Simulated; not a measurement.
# MnGa6: one candidate structure, part 2 of 2

Where does MnGa6 go from the start given, CaB6 type (Pm-3m, No. 221)?

DFT PBE, scalar-relativistic, plane waves, PAW. Earlier steps stand in the parts before.

## 4. The relaxation

input.yaml reads:

```yaml
crystal:
  lattice:
    - [6.0428873011, 0.0, 0.0]
    - [0.0, 6.0428873011, 0.0]
    - [0.0, 0.0, 6.0428873011]
  atoms:
    - { symbol: Mn, position: [0.0, 0.0, 0.0], spin: 5.94 }
    - { symbol: Ga, position: [0.5, 0.5, 0.1947127032] }
    - { symbol: Ga, position: [0.5, 0.5, 0.8052872968] }
    - { symbol: Ga, position: [0.1947127032, 0.5, 0.5] }
    - { symbol: Ga, position: [0.8052872968, 0.5, 0.5] }
    - { symbol: Ga, position: [0.5, 0.1947127032, 0.5] }
    - { symbol: Ga, position: [0.5, 0.8052872968, 0.5] }
basis:
  ecutwfc: 420
kpoints:
  mp_grid: { grid: [6, 6, 6] }
hamiltonian:
  xc: pbe
scf:
  occupations: { method: gaussian, width: 0.1 }
output:
  forces: true
  stress: true
  eigenvalues: true
  populations: true
magnetization:
  spin_polarized: true
relax:
  adjacent_minimum: "off"
  f_tol: 0.01
  max_steps: 80
  cell: { stress_tol: 0.05 }
```

Launch:

```bash
> dft run input.yaml --threads 1 --pin off --max-ram 2560MiB --backend cpu --events-out ev --progress --plain --runs-dir out
```

The program printed:

```text
Warning: where an SCF of this run starts from atoms to list the orders of its open shells, Mn (site 0, from 0) starts with 5.00 μB on its 3d shell, in the place of the 5.94 μB that the deck gives it: its open shells can hold no more by Hund's first rule. To start from spheres of the given moment, type scf.initial_density.shell_occupations: []
Warning: RAYON_NUM_THREADS=1 ignored (pool sized by the plan → 1); use --threads N
Engine: dft, x86_64-unknown-linux-gnu
Pseudopotentials: kind: paw
Pseudopotential: Mn, paw, valence charge 15, recommended cutoff 420 eV (normal), Mn.paw
Pseudopotential: Ga, paw, valence charge 13, recommended cutoff 420 eV (normal), Ga.paw
Functional definition: PBE
  parameter kappa = 0.804
  parameter beta = 0.06672455060314922
  exchange = pbe_x(kappa = kappa, mu = beta*pi^2/3)
  correlation = pbe_c(beta = beta)
Crystal: 7 atoms, lattice volume = 220.665 Å³
Basis set: ecut = 420 eV, 4337 PW (Γ), exchange–correlation on 90×90×90 points (8 copies of the dense FFT grid, shifted against one another)
Bands: 60, of which v1, the nominal top of the filled ones, is band 47 counted from 1 (46 counted from 0)
Symmetry: 48 space group operations
Space group: Pm-3m (ITA 221), of the structure as read, at distance tolerance 6.0e-5 Å
Magnetic group: BNS 221.92 (UNI 1594), of the structure as read, at distance tolerance 6.0e-5 Å
k-points: 20 of 216
Non-local potential: Mn, projectors of the file, l = 0: 3, l = 1: 2, l = 2: 3, l = 3: 1
Non-local potential: Ga, projectors of the file, l = 0: 2, l = 1: 2, l = 2: 3, l = 3: 1
PAW form: soft (Blöchl's): semilocal exchange-correlation on the pseudo side does not see the compensation charge
PAW one-centre angular grid: Mn, 590 points (default); XC on 64 Gauss nodes
PAW one-centre angular grid: Ga, 590 points (default); XC on 64 Gauss nodes
Starting moments: Σ|m| = 5.94 μB on 1 of 7 sites
Initial wavefunctions: pseudopotential atomic-orbital guess
Functional: x = pbe(κ = 0.804, μ = 0.2195149727645171), c = pbe(β = 0.06672455060314922)
SCF iter   1: F=—  HF=-26593.355337 eV  |F-HF|=—  |Δ(HF+E_count)|=         —  Δρ=1.63e-2 (↑1.63e-2 ↓1.60e-2)  dr2=7.01e0  dr2_m=4.16e-2  M=5.263 μB ∫|m|=5.401 μB  β_m=0.30  ethr=3.10e-3  ⟨swp⟩=6.5  Hψ=8205  notcnv=0  defer=1
Mixer restart at iter 1: flushing history
preconditioner: auto → Kerker (q_TF=auto, 2.362 Å⁻¹)  [metal: Δε(μ)=0.012 eV  Ē_g=14.494 eV  σ=0.100 eV  W_gap=0.06  n_scr=56 (ndim 8)  ℏωp=23.0 eV  f_vac=0.099  D(μ)=3.43/eV (n_scr^D=18)]
spin=Collinear: Kerker preconditioning applied to the charge; magnetization (m = ρ↑ − ρ↓) channel mixes plain (no charge-response kernel on spin).
SCF iter   2: F=—  HF=-26592.827435 eV  |F-HF|=—  |Δ(HF+E_count)|=   5.28e-1  Δρ=1.29e-2 (↑1.22e-2 ↓1.29e-2)  dr2=4.77e0  dr2_m=1.96e-2  M=5.337 μB ∫|m|=5.500 μB  β_m=0.64  ethr=3.10e-3  ⟨swp⟩=1.8  Hψ=2940  notcnv=0  defer=13
SCF iter   3: F=—  HF=-26591.947580 eV  |F-HF|=—  |Δ(HF+E_count)|=   8.80e-1  Δρ=3.36e-3 (↑3.33e-3 ↓3.36e-3)  dr2=1.81e-1  dr2_m=4.09e-3  M=5.709 μB ∫|m|=5.710 μB  β_m=0.57  ethr=3.10e-3  ⟨swp⟩=2.7  Hψ=3232  notcnv=0  defer=212
SCF iter   4: F=—  HF=-26591.891153 eV  |F-HF|=—  |Δ(HF+E_count)|=         —  Δρ=2.71e-3 (↑2.71e-3 ↓2.71e-3)  dr2=6.96e-2  dr2_m=7.47e-3  M=5.715 μB ∫|m|=5.715 μB  β_m=0.57  ethr=1.94e-4  ⟨swp⟩=2.1  Hψ=4785  notcnv=0  defer=226
Mixer restart at iter 4: flushing history
SCF iter   5: F=—  HF=-26591.907911 eV  |F-HF|=—  |Δ(HF+E_count)|=   1.68e-2  Δρ=2.07e-3 (↑1.82e-3 ↓2.07e-3)  dr2=3.32e-2  dr2_m=4.30e-3  M=5.719 μB ∫|m|=5.720 μB  β_m=0.67  ethr=7.48e-5  ⟨swp⟩=2.0  Hψ=3434  notcnv=0  defer=226
SCF iter   6: F=—  HF=-26591.937410 eV  |F-HF|=—  |Δ(HF+E_count)|=   2.95e-2  Δρ=1.30e-3 (↑8.97e-4 ↓1.30e-3)  dr2=9.90e-3  dr2_m=1.20e-3  M=5.718 μB ∫|m|=5.720 μB  β_m=0.68  ethr=3.56e-5  ⟨swp⟩=2.0  Hψ=4241  notcnv=0  defer=226
SCF iter   7: F=—  HF=-26591.942728 eV  |F-HF|=—  |Δ(HF+E_count)|=   5.32e-3  Δρ=7.23e-4 (↑4.92e-4 ↓7.23e-4)  dr2=3.77e-3  dr2_m=3.49e-4  M=5.713 μB ∫|m|=5.716 μB  β_m=0.84  ethr=1.06e-5  ⟨swp⟩=2.0  Hψ=4455  notcnv=0  defer=226
SCF iter   8: F=—  HF=-26591.943962 eV  |F-HF|=—  |Δ(HF+E_count)|=   1.23e-3  Δρ=2.58e-4 (↑1.76e-4 ↓2.58e-4)  dr2=3.31e-4  dr2_m=2.03e-5  M=5.696 μB ∫|m|=5.699 μB  β_m=0.92  ethr=4.06e-6  ⟨swp⟩=2.4  Hψ=4400  notcnv=0  defer=226
SCF iter   9: F=—  HF=-26591.944511 eV  |F-HF|=—  |Δ(HF+E_count)|=   5.49e-4  Δρ=1.69e-4 (↑1.69e-4 ↓1.23e-4)  dr2=1.43e-4  dr2_m=3.13e-5  M=5.697 μB ∫|m|=5.700 μB  β_m=0.96  ethr=3.56e-7  ⟨swp⟩=2.0  Hψ=4281  notcnv=0  defer=226
SCF iter  10: F=—  HF=-26591.944612 eV  |F-HF|=—  |Δ(HF+E_count)|=   1.01e-4  Δρ=1.46e-4 (↑9.16e-5 ↓1.46e-4)  dr2=1.97e-4  dr2_m=2.57e-6  M=5.698 μB ∫|m|=5.701 μB  β_m=0.98  ethr=1.54e-7  ⟨swp⟩=2.0  Hψ=4263  notcnv=0  defer=226
SCF iter  11: F=—  HF=-26591.944713 eV  |F-HF|=—  |Δ(HF+E_count)|=   1.01e-4  Δρ=5.19e-5 (↑2.37e-5 ↓5.19e-5)  dr2=1.99e-5  dr2_m=5.98e-7  M=5.701 μB ∫|m|=5.703 μB  β_m=0.99  ethr=1.54e-7  ⟨swp⟩=2.0  Hψ=4274  notcnv=0  defer=226
SCF iter  12: F=—  HF=-26591.944726 eV  |F-HF|=—  |Δ(HF+E_count)|=   1.31e-5  Δρ=1.61e-5 (↑6.04e-6 ↓1.61e-5)  dr2=1.54e-6  dr2_m=1.33e-7  M=5.702 μB ∫|m|=5.704 μB  β_m=1.00  ethr=2.14e-8  ⟨swp⟩=2.0  Hψ=4284  notcnv=0  defer=226
SCF iter  13: F=—  HF=-26591.944729 eV  |F-HF|=—  |Δ(HF+E_count)|=   2.38e-6  Δρ=8.54e-6 (↑3.68e-6 ↓8.54e-6)  dr2=7.59e-7  dr2_m=2.09e-8  M=5.701 μB ∫|m|=5.704 μB  β_m=1.00  ethr=1.66e-9  ⟨swp⟩=2.0  Hψ=2835  notcnv=0  defer=226
SCF iter  14: F=—  HF=-26591.944729 eV  |F-HF|=—  |Δ(HF+E_count)|=   6.36e-7  Δρ=2.56e-6 (↑2.08e-6 ↓2.56e-6)  dr2=1.05e-7  dr2_m=1.08e-9  M=5.701 μB ∫|m|=5.704 μB  β_m=1.00  ethr=8.16e-10  ⟨swp⟩=2.0  Hψ=2830  notcnv=0  defer=226
SCF iter  15: F=-26591.944729 eV  HF=-26591.944729 eV  |F-HF|=2.39e-8  |Δ(HF+E_count)|=   7.35e-8  Δρ=1.38e-6 (↑1.18e-6 ↓1.38e-6)  dr2=8.76e-9  dr2_m=2.54e-10  M=5.701 μB ∫|m|=5.704 μB  ethr=1.08e-10  ⟨swp⟩=9.2  Hψ=11291  notcnv=0
SCF 1 converged in 15 iterations: F = -26591.944729 eV  dr2 = 8.76e-9
relax step   1: F+E_penalty+E_count = -26591.94472929 eV  Δ(F+E_penalty+E_count) = +0.000e0 eV  max|allowed force component| = 1.654e-2 eV/Å  Δτ_max = 0.0000 Å  P = +0.155 GPa  Ω = 220.665 Å³  (15 SCF iters, dr2 threshold 1.00e-7 eV, accepted)
[... 18 lines left out ...]
relax step   2: F+E_penalty+E_count = -26591.94504682 eV  Δ(F+E_penalty+E_count) = -3.175e-4 eV  max|allowed force component| = 3.942e-3 eV/Å  Δτ_max = 0.0005 Å  P = +0.068 GPa  Ω = 221.254 Å³  energy of the carried Pulay correction = -1.093e-4 eV  (9 SCF iters, dr2 threshold 5.98e-8 eV, accepted)
[... 14 lines left out ...]
relax step   3: F+E_penalty+E_count = -26591.94506034 eV  Δ(F+E_penalty+E_count) = -1.351e-5 eV  max|allowed force component| = 2.318e-3 eV/Å  Δτ_max = 0.0003 Å  P = -0.001 GPa  Ω = 221.776 Å³  energy of the carried Pulay correction = -2.060e-4 eV  (9 SCF iters, dr2 threshold 1.16e-8 eV, accepted)
[... 20 lines left out ...]
relax step   4: F+E_penalty+E_count = -26591.94525716 eV  Δ(F+E_penalty+E_count) = -1.968e-4 eV  max|allowed force component| = 2.294e-3 eV/Å  Δτ_max = 0.0000 Å  P = -0.002 GPa  Ω = 221.776 Å³  stress off target by 1.58e-3 GPa  SCF on the basis re-selected at this cell (its energy is not comparable with the rows above)  (15 SCF iters)
basis re-selected at this cell: Δ(F+E_penalty+E_count) = -1.968e-4 eV, ΔP = -0.000 GPa vs the last step (what re-selecting the basis moved, of the pressure what is left beyond the Pulay correction that the steps carried, after the strain that the cell walked since its last selection, with what the two solves' SCF thresholds leave and, on support functions, any second-order correction that the steps lacked; it is no measure of the basis error at this ecutwfc). This SCF's stress stands 1.58e-3 GPa from its target on what of the cell is left free (relax.cell.stress_tol is 5.00e-2 GPa) and its largest allowed force component is 2.29e-3 eV/Å (relax.f_tol is 1.00e-2 eV/Å): within both
SCF converged after 15 iterations
Magnetization: 5.7043 μB (49.3522 up, 43.6478 down)
Absolute magnetization: 5.7053 μB (∫|ρ↑−ρ↓|, with the PAW one-centre terms)
Spin contamination: 0.1176 ħ² per cell (⟨S²⟩ above its minimum at these occupations)
Per-site moments (μB) at R_I (Å): [(5.391701777185915, 1.8312492441623518), (0.01251666243262206, 0.9722238372630254), (0.012516662432621999, 0.9722238372630254), (0.012516662432621596, 0.9722238372630254), (0.012516662432621697, 0.9722238372630254), (0.012516662432621804, 0.9722238372630254), (0.012516662432622153, 0.9722238372630254)]
Free energy (F): -26591.945257 eV
Harris-Foulkes:  -26591.945257 eV  (|F-HF|=3.64e-12)
Internal energy: -26591.926877 eV  (E = F + TS)
E sigma→0 (E₀):  -26591.936067 eV
Entropy (-TS):   -0.018380 eV (-2.626 meV/atom)
Fermi energy:    4.128947 eV
--- Per-component energies (eV) ---
  E_band       = -1040.086211
  E_kinetic    = 982.252617
  E_local      = -18378.778209  (includes V_loc(G=0)·N_el)
  E_nonlocal   = 2789.638156
  E_hartree    = 8400.119710
  E_xc         = -520.700533
  E_vxc        = -482.391829  (∫ρ·V_xc dr)
  E_paw        = -13224.959860  (= ΣΔE_a)
  E_vpaw       = -2751.045748  (= ΣTr[D̂ρ^β])
  E_aug_tail   = -0.000685  (compensation charges beyond the density's cutoff)
  E_ewald      = -6639.498073
  E_smearing   = -0.018380  (= −TS)
  E_closure    = 0.000000  (closes the sum)
  Σ components = -26591.945257   (vs F -26591.945257, Δ=0.00e0)
--- Forces (eV/Å), atoms counted from 1 ---
  atom   1  Mn    -0.00000000    -0.00000000    -0.00000000
  atom   2  Ga     0.00000000     0.00000000    -0.00229367
  atom   3  Ga    -0.00000000    -0.00000000     0.00229367
  atom   4  Ga    -0.00229367    -0.00000000    -0.00000000
  atom   5  Ga     0.00229367     0.00000000     0.00000000
  atom   6  Ga    -0.00000000    -0.00229367     0.00000000
  atom   7  Ga     0.00000000     0.00229367    -0.00000000
  max |Σ_I F_I| component: 4.77e-18 eV/Å
--- Stress (GPa, compression-positive) ---
       -0.001577       0.000000      -0.000000
        0.000000      -0.001577       0.000000
       -0.000000       0.000000      -0.001577
  P = ⅓ Tr σ = -0.0016 GPa (-0.016 kbar)
--- Band table (eV; the first three rows and the last of 40) ---
  k-point 0 ↑: bands = ["-79.0070", "-47.7478", "-47.7478", "-47.7478", "-10.9872", "-10.6433", "-10.6433", "-10.6433", "-10.5834", "-10.5834", "-10.5387", "-10.5387", "-10.5387", "-10.5363", "-10.5363", "-10.5363", "-10.4999", "-10.4999", "-10.4940", "-10.3409", "-10.3409", "-10.3409", "-10.2814", "-10.2814", "-10.2714", "-10.2714", "-10.2714", "-10.2227", "-10.1199", "-10.1199", "-10.1199", "-10.0404", "-10.0404", "-10.0404", "-5.6471", "-0.9642", "-0.9642", "-0.6328", "-0.6328", "-0.6328", "0.0415", "0.0415", "0.0653", "0.0653", "0.0653", "0.7275", "2.9474", "4.9146", "4.9146", "4.9146", "6.0782", "6.0782", "6.0782", "6.2849", "6.2849", "6.2849", "9.1860", "9.1860", "9.3796", "9.3796"]
[... 3 lines left out ...]
--- Relaxed structure (3 steps of the walk, 3 accepted, 1 SCFs on fresh bases) ---
  F+E_penalty+E_count = -26591.94525716 eV   max|allowed force component| = 2.294e-3 eV/Å   (the final SCF, on the basis selected at the relaxed cell)
  cell:  # Å, volume = 221.7755 Å³
    - [6.053007597269398, 1.2839532962581572e-34, -1.6049416203226965e-35]
    - [1.9259299443872356e-34, 6.053007597269398, -1.6049416203226965e-35]
    - [-3.209883240645393e-35, -1.6049416203226965e-35, 6.053007597269398]
  atoms:
    - { symbol: Mn, position: [1.0252451645927095e-20, -5.126225822963544e-21, -2.5631129114817695e-21] }
    - { symbol: Ga, position: [0.5, 0.5, 0.19468885791718019] }
    - { symbol: Ga, position: [0.5, 0.5, 0.8053111420828197] }
    - { symbol: Ga, position: [0.19468885791718019, 0.5, 0.5] }
    - { symbol: Ga, position: [0.8053111420828197, 0.5, 0.5] }
    - { symbol: Ga, position: [0.5, 0.19468885791718019, 0.5] }
    - { symbol: Ga, position: [0.5, 0.8053111420828197, 0.5] }
--- Löwdin populations: 7 sites ---
  site symbol       q [e]    m [muB]
     0     Mn     14.2583     5.5078
     1     Ga     13.0963     0.0297
     2     Ga     13.0963     0.0297
     3     Ga     13.0963     0.0297
     4     Ga     13.0963     0.0297
     5     Ga     13.0963     0.0297
     6     Ga     13.0963     0.0297
  spilling = 0.001765 (of n_electrons = 93.000000)
```

Wall time 3.1 min (1 thread of Intel Xeon Platinum 8375C at 2.90GHz (Ice Lake), shared host); peak memory 0.83 GiB.

Step by step:

| step | energy from step 1 (eV/cell) | largest force component (eV/Å) | pressure (GPa) | volume (Å³) |
| --- | --- | --- | --- | --- |
| 1 | 0.0000 | 0.0165 | 0.15 | 220.66 |
| 2 | -0.0003 | 0.0039 | 0.07 | 221.25 |
| 3 | -0.0003 | 0.0023 | 0.00 | 221.78 |
| 4 | -0.0005 | 0.0023 | 0.00 | 221.78 |

Step 1 is the start. Step 4 repeats the geometry before it on a plane-wave basis chosen anew for that cell, so its energy need not be comparable with the rows above.

|  | before | after | change |
| --- | --- | --- | --- |
| a (Å) | 6.043 | 6.053 | +0.2 % |
| b (Å) | 6.043 | 6.053 | +0.2 % |
| c (Å) | 6.043 | 6.053 | +0.2 % |
| volume (Å³/atom) | 31.52 | 31.68 | +0.5 % |
| shortest distance (Å) | 2.353 | 2.357 | +0.2 % |
| space group (0.01 Å) | Pm-3m | Pm-3m | same |

Forces and stress were held to the start's 48 operations: a distortion of lower symmetry was not tested.

Per atom:

```
atom  moment in the atom's sphere (μB)  Löwdin electrons
 Mn1                              5.39             14.26
 Ga2                              0.01             13.10
 Ga3                              0.01             13.10
 Ga4                              0.01             13.10
 Ga5                              0.01             13.10
 Ga6                              0.01             13.10
 Ga7                              0.01             13.10
```

The Löwdin counts miss 0.16 of the 93 electrons, which the atomic orbitals do not span, so they are no charges.

## 5. Variant: mp_grid.grid [8, 8, 8], chi_scale 0.0

input.yaml reads:

```yaml
crystal:
  lattice:
    - [6.0530075973, 0.0, 0.0]
    - [0.0, 6.0530075973, 0.0]
    - [0.0, 0.0, 6.0530075973]
  atoms:
    - { symbol: Mn, position: [0.0, 0.0, 0.0], spin: 5.94 }
    - { symbol: Ga, position: [0.5, 0.5, 0.1946888579] }
    - { symbol: Ga, position: [0.5, 0.5, 0.8053111421] }
    - { symbol: Ga, position: [0.1946888579, 0.5, 0.5] }
    - { symbol: Ga, position: [0.8053111421, 0.5, 0.5] }
    - { symbol: Ga, position: [0.5, 0.1946888579, 0.5] }
    - { symbol: Ga, position: [0.5, 0.8053111421, 0.5] }
basis:
  ecutwfc: 420
kpoints:
  mp_grid: { grid: [8, 8, 8] }
hamiltonian:
  xc: pbe
scf:
  occupations: { method: gaussian, width: 0.1 }
  initial_density: { chi_scale: 0.0 }
output:
  forces: true
  eigenvalues: true
  stress: true
magnetization:
  spin_polarized: true
```

Launch:

```bash
> dft run input.yaml --threads 1 --pin off --max-ram 2560MiB --backend cpu --events-out ev --progress --plain --runs-dir out
```

The program printed, cut to the lines that bear on the results:

```text
Warning: where an SCF of this run starts from atoms to list the orders of its open shells, Mn (site 0, from 0) starts with 5.00 μB on its 3d shell, in the place of the 5.94 μB that the deck gives it: its open shells can hold no more by Hund's first rule. To start from spheres of the given [...]
Warning: RAYON_NUM_THREADS=1 ignored (pool sized by the plan → 1); use --threads N
[...]
[... 4 set-up lines as earlier in the session ...]
[...]
Crystal: 7 atoms, lattice volume = 221.776 Å³
Basis set: ecut = 420 eV, 4385 PW (Γ), exchange–correlation on 90×90×90 points (8 copies of the dense FFT grid, shifted against one another)
Bands: 60, of which v1, the nominal top of the filled ones, is band 47 counted from 1 (46 counted from 0)
[... 1 set-up line as earlier in the session ...]
Space group: Pm-3m (ITA 221), of the structure as read, at distance tolerance 6.1e-5 Å
[...]
SCF converged after 14 iterations
Magnetization: 5.6330 μB (49.3165 up, 43.6835 down)
Absolute magnetization: 5.6352 μB (∫|ρ↑−ρ↓|, with the PAW one-centre terms)
Spin contamination: 0.1781 ħ² per cell (⟨S²⟩ above its minimum at these occupations)
[...]
Free energy (F): -26591.954619 eV
[...]
E sigma→0 (E₀):  -26591.943770 eV
Entropy (-TS):   -0.021698 eV (-3.100 meV/atom)
Fermi energy:    4.102916 eV
[...]
--- Forces (eV/Å), atoms counted from 1 ---
  atom   1  Mn    -0.00000000     0.00000000     0.00000000
  atom   2  Ga     0.00000000     0.00000000     0.02056416
  atom   3  Ga     0.00000000     0.00000000    -0.02056416
  atom   4  Ga     0.02056416     0.00000000    -0.00000000
  atom   5  Ga    -0.02056416    -0.00000000    -0.00000000
  atom   6  Ga    -0.00000000     0.02056416     0.00000000
  atom   7  Ga     0.00000000    -0.02056416     0.00000000
[...]
--- Stress (GPa, compression-positive) ---
        0.048770       0.000000      -0.000000
        0.000000       0.048770       0.000000
        0.000000       0.000000       0.048770
  P = ⅓ Tr σ = 0.0488 GPa (0.488 kbar)
--- Band table (eV; the first three rows and the last of 70) ---
[...]
```

Run time: 73 s. Hardware: 1 thread of Intel Xeon Platinum 8375C at 2.90GHz (Ice Lake), shared host; peak memory 0.98 GiB.

```
    run     ending  energy change  pressure (GPa)  gap (eV)  abs. moment (μB)  force (eV/Å)  cycles     time
 step 4  converged              0             0.0      0.00              5.71          0.00       -  3.1 min
variant  converged  -1.3 meV/atom             0.0      0.00              5.64          0.02      14     73 s
```

Changing the k-point mesh and start moves the energy by -1.3 meV/atom, and the absolute moment goes from 5.71 to 5.64 μB. Sampling errors of the energy have no fixed sign. Of the settings changed, the mesh is the one that moves energies this far.

## 6. Results

This closing draws on all 2 parts. Changes of volume or cell count from the first structure of part 1.

Formation energies count from the elements, computed with the same settings in runs not shown here.

```
                          quantity                                                                      value
                              cell  a = 6.053 Å, b = 6.053 Å, c = 6.053 Å, α = 90.00°, β = 90.00°, γ = 90.00°
                       space group                                                            Pm-3m (No. 221)
                            volume                                                              31.68 Å³/atom
                   gap on the mesh                                                               none (metal)
formation energy from the elements                                                             +0.721 eV/atom
                    largest moment                                                                    5.39 μB
```

What this shows: The space group stayed Pm-3m, and from the first guess the volume went from 16.12 to 31.68 Å³/atom. The formation energy of +0.72 eV/atom is positive, so the elements lie lower than this structure; another structure of the compound can lie lower.
